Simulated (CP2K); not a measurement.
**GFN1-xTB run of C2H8AlFO (SMILES C[O+]([AlH3-])CF)**

What is the energy difference between two shapes of C2H8AlFO at GFN1-xTB? 

The results are computed with CP2K 2026.2.

1 further run of the same task is left out (set aside as unsound or not needed).

### 1 The system as given

C2H8AlFO: 13 atoms, total charge 0, spin state singlet. As SMILES, `C[O+]([AlH3-])CF`. The shape comes from GFN2-xTB, which is rough for such elements, and wasn't checked as a minimum. This is one conformer, not always the lowest.

Bond lengths: C1–O2 1.420 Å, O2–Al3 1.899 Å, O2–C4 1.375 Å, C4–F5 1.361 Å, C1–H6 1.093 Å, C1–H7 1.088 Å, C1–H8 1.092 Å, Al3–H9 1.572 Å, Al3–H10 1.583 Å, Al3–H11 1.572 Å, C4–H12 1.097 Å, C4–H13 1.100 Å. Some angles: C1–O2–Al3 133.1°, C1–O2–C4 115.3°, Al3–O2–C4 111.6°, O2–C4–F5 110.1°, O2–C1–H6 110.4°, O2–C1–H7 105.8°, O2–C1–H8 110.4°, O2–Al3–H9 94.4°, O2–Al3–H10 96.1°, O2–Al3–H11 99.6°.

### 2 The energy at GFN1-xTB

Contents of calc.inp:

```
&force_eval
    method QS
    &dft
        &qs
            method XTB
            eps_default 1.0E-10
            &xtb
                gfn_type 1
                check_atomic_charges F
            &end xtb
        &end qs
        &poisson
            periodic NONE
            poisson_solver ANALYTIC
        &end poisson
        &scf
            scf_guess ATOMIC
            eps_scf 1.0E-07
            max_scf 100
            added_mos 4
            &diagonalization
                algorithm STANDARD
            &end diagonalization
            &mixing
                method BROYDEN_MIXING
                alpha 0.3
                nbuffer 8
            &end mixing
            &smear ON
                method FERMI_DIRAC
                electronic_temperature [K] 300
            &end smear
        &end scf
        &print
            &moments
                periodic F
                reference COM
                max_moment 1
            &end moments
            &mo ON
                energies T
                occupation_numbers T
                ndigits 6
                &each
                    qs_scf 0
                &end each
                add_last NUMERIC
            &end mo
            &hirshfeld OFF
            &end hirshfeld
        &end print
    &end dft
    &subsys
        &cell
            abc 16.5 16.1 15.4
            periodic NONE
        &end cell
        &coord
            C     -1.152660     0.388930     0.955860
            O     -0.094410     0.022150     0.082280
            Al     1.085430    -1.464790     0.027960
            C      0.190480     0.930010    -0.910150
            F     -0.870430     1.048490    -1.753650
            H     -0.909630     1.316760     1.479710
            H     -1.244940    -0.428830     1.668100
            H     -2.084050     0.506500     0.398320
            H      0.431510    -2.181900     1.264170
            H      2.417820    -0.630520     0.214140
            H      0.797770    -1.975250    -1.431000
            H      1.038140     0.532720    -1.481110
            H      0.394970     1.935730    -0.514640
        &end coord
        &topology
            &center_coordinates
            &end center_coordinates
        &end topology
    &end subsys
&end force_eval
&global
    project_name calc
    run_type ENERGY
    print_level MEDIUM
&end global
```

On the command line:

```sh
$ OMP_NUM_THREADS=1 cp2k.psmp calc.inp > calc.out
```

Output:

```text
CP2K| version string:                                       CP2K version 2026.2
[...]
 GLOBAL| Method name                                                        CP2K
[...]
 GLOBAL| Run type                                                         ENERGY
[...]
                             - Atoms:                                         13
[...]
                             - Spherical basis functions:                     41
[...]
 Number of electrons:                                                         32
[...]
     1 NoMix/Diag. 0.30E+00    0.0     0.67628510       -19.5425684173 -1.95E+01
[...]
    33 Broy./Diag. 0.30E+00    0.0     0.00000008       -19.6909072359  3.27E-08
  *** SCF run converged in    33 steps ***
[...]
  Fermi energy:                                                -0.20681235844270
[...]
 TB_DIPOLE| Moment [Debye]         -1.37524119       3.20117856       1.35890084
 TB_DIPOLE| Derivative [a.u.]       0.00000000       0.00000000       0.00000000
[...]
 ENERGY| Total FORCE_EVAL ( QS ) energy [hartree]            -19.690907235925085
[...]
```

It took 0.6 s on 1 thread of Arm Neoverse N1, shared host; peak memory 0.15 GiB.

### 3 The distorted shape

Contents of gas.inp:

```
&GLOBAL
    PROJECT gas
    RUN_TYPE ENERGY
    PRINT_LEVEL MEDIUM
&END GLOBAL
&FORCE_EVAL
    METHOD QUICKSTEP
    &DFT
        &QS
            METHOD XTB
            EPS_DEFAULT 1.0E-10
            &XTB
                GFN_TYPE 1
                CHECK_ATOMIC_CHARGES F
            &END XTB
        &END QS
        &POISSON
            PERIODIC NONE
            POISSON_SOLVER ANALYTIC
        &END POISSON
        &SCF
            SCF_GUESS ATOMIC
            EPS_SCF 1.0E-07
            MAX_SCF 100
            ADDED_MOS 4
            &DIAGONALIZATION
                ALGORITHM STANDARD
            &END DIAGONALIZATION
            &MIXING
                METHOD BROYDEN_MIXING
                ALPHA 0.3
                NBUFFER 8
            &END MIXING
            &SMEAR ON
                METHOD FERMI_DIRAC
                ELECTRONIC_TEMPERATURE [K] 300
            &END SMEAR
        &END SCF
        &PRINT
            &MOMENTS
                PERIODIC F
                REFERENCE COM
                MAX_MOMENT 1
            &END MOMENTS
            &MO ON
                ENERGIES T
                OCCUPATION_NUMBERS T
                NDIGITS 6
                &EACH
                    QS_SCF 0
                &END EACH
                ADD_LAST NUMERIC
            &END MO
            &HIRSHFELD OFF
            &END HIRSHFELD
        &END PRINT
    &END DFT
    &SUBSYS
        &CELL
            ABC 16.5 16.1 15.4
            PERIODIC NONE
        &END CELL
        &COORD
            C     -1.125143     0.410847     0.930611
            O     -0.087678     0.042114     0.081373
            Al     1.077603    -1.471621     0.040976
            C      0.192634     0.897613    -0.928269
            F     -0.844721     1.026401    -1.768344
            H     -0.906518     1.334052     1.459010
            H     -1.230777    -0.405855     1.669666
            H     -2.083982     0.487586     0.381418
            H      0.412809    -2.189478     1.262458
            H      2.398514    -0.614205     0.205449
            H      0.806224    -1.961082    -1.490260
            H      1.050931     0.526706    -1.467569
            H      0.377477     1.938323    -0.503104
        &END COORD
        &TOPOLOGY
            &CENTER_COORDINATES
            &END CENTER_COORDINATES
        &END TOPOLOGY
    &END SUBSYS
&END FORCE_EVAL
```

On the command line:

```sh
$ OMP_NUM_THREADS=1 cp2k.psmp -i gas.inp > gas.out 2>&1
```

Output:

```text
CP2K| version string:                                       CP2K version 2026.2
[...]
 GLOBAL| Method name                                                        CP2K
[...]
 GLOBAL| Run type                                                         ENERGY
[...]
                             - Atoms:                                         13
[...]
                             - Spherical basis functions:                     41
[...]
 Number of electrons:                                                         32
[...]
     1 NoMix/Diag. 0.30E+00    0.0     0.65768427       -19.5463570365 -1.95E+01
[...]
    44 Broy./Diag. 0.30E+00    0.0     0.00000008       -19.6857745242  1.92E-07
  *** SCF run converged in    44 steps ***
[...]
  Fermi energy:                                                -0.20874575603967
[...]
 TB_DIPOLE| Moment [Debye]         -1.34569645       3.04271432       1.46257887
 TB_DIPOLE| Derivative [a.u.]       0.00000000       0.00000000       0.00000000
[...]
 ENERGY| Total FORCE_EVAL ( QS ) energy [hartree]            -19.685774524194375
[...]
```

It took 0.6 s on 1 thread of Arm Neoverse N1, shared host; peak memory 0.15 GiB.

### 4 Results

Level: GFN1-xTB.

| quantity | value |
| --- | --- |
| first shape: total energy | -19.69091 Eh |
| first shape: dipole moment (from atomic charges alone) | 3.74 D |
| first shape: HOMO energy | -11.22 eV |
| first shape: LUMO energy | -4.75 eV |
| first shape: HOMO–LUMO gap | 6.47 eV |
| first shape: dispersion energy | -10.38 kJ/mol |
| distorted shape: total energy | -19.68577 Eh |
| distorted shape: dipole moment (from atomic charges alone) | 3.63 D |
| distorted shape: HOMO energy | -11.21 eV |
| distorted shape: LUMO energy | -4.80 eV |
| distorted shape: HOMO–LUMO gap | 6.41 eV |
| distorted shape: dispersion energy | -10.40 kJ/mol |
| energy change with the atoms displaced | 0.140 eV |

**Reading.** With the atoms displaced the energy rises by 0.14 eV (13.5 kJ/mol). The first shape isn't relaxed at this level, so the change isn't measured from a minimum. The dipole (first shape) comes from point charges on the atoms alone, without atomic dipoles, so it is partial. The dipole (distorted shape) comes from point charges on the atoms alone, without atomic dipoles, so it is partial.
